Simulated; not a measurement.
# Ta2Pb: the cost of one run

Computed with an electronic-structure code (DFT PBE, scalar-relativistic, plane waves, PAW, unless a step's input says otherwise).

3 further runs of the same task are left out: 3 set aside as unsound or not needed.

## Step 1: The starting structure

The structure is tetragonal, space group I4/mcm (No. 140). The conventional cell has a = 6.193 Å, b = 6.193 Å, c = 5.083 Å, α = 90.00°, β = 90.00°, γ = 90.00°. Ta (site symmetry m2m) has 4 Si at 2.64 Å and 3 Ta at 2.86 to 2.96 Å as nearest neighbours. Si (site symmetry 422) has 2 Si at 2.54 Å and 8 Ta at 2.64 Å as nearest neighbours.

Coordinates:

```
Ta Si
1.0
    -3.09633    3.09633    2.54126
     3.09633   -3.09633    2.54126
     3.09633    3.09633   -2.54126
Ta Si
4 2
Direct
  0.66332 0.83668 0.50000
  0.83668 0.33668 0.17337
  0.33668 0.16332 0.50000
  0.16332 0.66332 0.82663
  0.25000 0.25000 0.00000
  0.75000 0.75000 0.00000
```

It goes back to an entry of the Materials Project, which need not be the stable form.

This cell was relaxed beforehand with the same method: volume 16.24 Å³/atom, gap on the mesh none (metal).

## Step 2: Swap Si → Pb

The start of Ta2Pb: fractional positions of relaxed Ta2Si, cell scaled by 1.053, a guess from tabulated radii.

## Step 3: Quick check of gap, pressure and forces (Ta2Pb)

File input.yaml:

```yaml
crystal:
  lattice:
    - [-3.2600848387, 3.2600848387, 2.6756544866]
    - [3.2600848387, -3.2600848387, 2.6756544866]
    - [3.2600848387, 3.2600848387, -2.6756544866]
  atoms:
    - { symbol: Ta, position: [0.6633159285, 0.8366840715, 0.5] }
    - { symbol: Ta, position: [0.8366840715, 0.3366840715, 0.1733681429] }
    - { symbol: Ta, position: [0.3366840715, 0.1633159285, 0.5] }
    - { symbol: Ta, position: [0.1633159285, 0.6633159285, 0.8266318571] }
    - { symbol: Pb, position: [0.25, 0.25, 0.0] }
    - { symbol: Pb, position: [0.75, 0.75, 0.0] }
basis:
  ecutwfc: 420
kpoints:
  mp_grid: { grid: [4, 4, 4] }
hamiltonian:
  xc: pbe
scf:
  occupations: { method: gaussian, width: 0.1 }
output:
  forces: true
  stress: true
  eigenvalues: true
```

Launch:

```sh
dft run input.yaml --threads 1 --pin off --max-ram 2560MiB --backend cpu --events-out ev --progress --plain --runs-dir out
```

What time and memory should one allow on 1 thread of Intel Xeon Platinum 8488C (Sapphire Rapids), shared host?

About 2.6 s, with a peak of 0.45 GiB.
